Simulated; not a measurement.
# CH5BClNO: energies of removing a hydrogen in Python

The task is energies of removing a hydrogen, for CH5BClNO.

Program: the Python package of the program. Level of theory: CAM-B3LYP/def2-SVPD. These are calculated values, not measurements.

**1. Starting point**

Bond lengths: O1–C2 1.378 Å, C2–N3 1.457 Å, N3–B4 1.518 Å, B4–Cl5 1.914 Å, O1–H6 0.943 Å, C2–H7 1.082 Å, C2–H8 1.107 Å, N3–H9 1.103 Å, B4–H10 1.127 Å. Angles: O1–C2–N3 109.6°, O1–C2–H7 110.3°, O1–C2–H8 107.4°, N3–C2–H7 108.5°, N3–C2–H8 110.2°, H7–C2–H8 110.9°, C2–O1–H6 112.6°, C2–N3–B4 113.2°, C2–N3–H9 104.8°, B4–N3–H9 104.6°, N3–B4–Cl5 116.3°, N3–B4–H10 125.0°, Cl5–B4–H10 118.7°.

Input file ch5bclno.xyz:

```xyz
10

O    -0.47180    1.29370    1.53600
C    -0.53720    0.22650    0.66730
N     0.39700    0.43370   -0.43180
B     0.47470   -0.74910   -1.38070
Cl   -1.05220   -1.04210   -2.49640
H     0.31130    1.28720    2.06070
H    -1.53480    0.13570    0.25820
H    -0.26100   -0.68140    1.23760
H     1.39060    0.47320    0.04620
H     1.36660   -1.42850   -1.49420
```

**2. The code**

The input, bde.py:

```python
'''X-H bond energies of CH5BClNO without relaxation.'''

import dft as az

BASIS = 'def2-SVPD'
FUNCTIONAL = 'CAM-B3LYP'


def single_point(molecule, charge=0, unpaired=0):
    calc = (
        molecule.calculation()
        .basis(gaussian=BASIS)  # atom-centred Gaussian functions
        .functional(FUNCTIONAL)
    )
    if charge:
        calc = calc.charge(charge)
    if unpaired:
        calc = calc.spin('collinear', total=unpaired)
    report = calc.run(threads=1, backend='cpu').report
    if report['published_state_doubts']:
        print('  doubts:', report['published_state_doubts'])
    return report['free_energy_ev']

def without(molecule, index):
    rest = az.Crystal.molecule()
    for i, site in enumerate(molecule.cartesian_sites):
        if i != index:
            rest = rest.atom(site.symbol, site.position_ang)
    return rest

geometry = az.Crystal.molecule_from_extxyz('ch5bclno.xyz')

whole = single_point(geometry, 0)
hydrogen = single_point(az.Crystal.molecule().atom('H', (0, 0, 0)), 0, 1)
print(f'E(molecule) = {whole:.5f} eV, E(H) = {hydrogen:.5f} eV')
for index in [5, 7, 8]:
    radical = single_point(without(geometry, index), 0, 1)
    print(f'H{index}: homolysis {(radical + hydrogen - whole):.3f} eV')
```

**3. Running it**

Launch:

```bash
$ python bde.py
```

Log:

```text
E(molecule) = -17845.85701 eV, E(H) = -13.54842 eV
H5: homolysis 4.691 eV
H7: homolysis 4.315 eV
H8: homolysis 4.356 eV
```

Wall time 24 s (1 thread of AMD EPYC 9R45 (Zen 5), shared host); peak memory 0.74 GiB.

**4. What the script built**

Run 5 starts from these 9 atoms:

```xyz
9

O    -0.472    1.294    1.536
C    -0.537    0.227    0.667
N     0.397    0.434   -0.432
B     0.475   -0.749   -1.381
Cl   -1.052   -1.042   -2.496
H     0.311    1.287    2.061
H    -1.535    0.136    0.258
H    -0.261   -0.681    1.238
H     1.367   -1.429   -1.494
```

**5. The engine's runs**

The 5 runs, in the order started:

```
run    system  unpaired or total moment  energy (eV)  <S²>  SCF cycles  CPU time (s)
  1  CH5BClNO                   not set  -17845.8570  0.00          18           2.5
  2         H                         1     -13.5484  0.75           8          0.04
  3  CH4BClNO                         1  -17827.6179  0.75          45            11
  4  CH4BClNO                         1  -17827.9931  0.75          21           4.7
  5  CH4BClNO                         1  -17827.9521  0.76          23             5
```

Totals carry meaning only in balanced differences at one level of theory.

**6. Results**

```
                                              quantity                          value
weakest bond to hydrogen among those tried (homolysis)  H7 (counted from 0), 4.315 eV
                                         runs compared                              5
```

The fragments aren't relaxed and zero-point energy is left out, so these aren't bond dissociation enthalpies. All 5 runs converged, in 8 to 45 cycles. The geometry is a force-field or estimated start, not a minimum of this method, and the basis set is short of its limit. All parts are taken at fixed geometry, without zero-point energy.
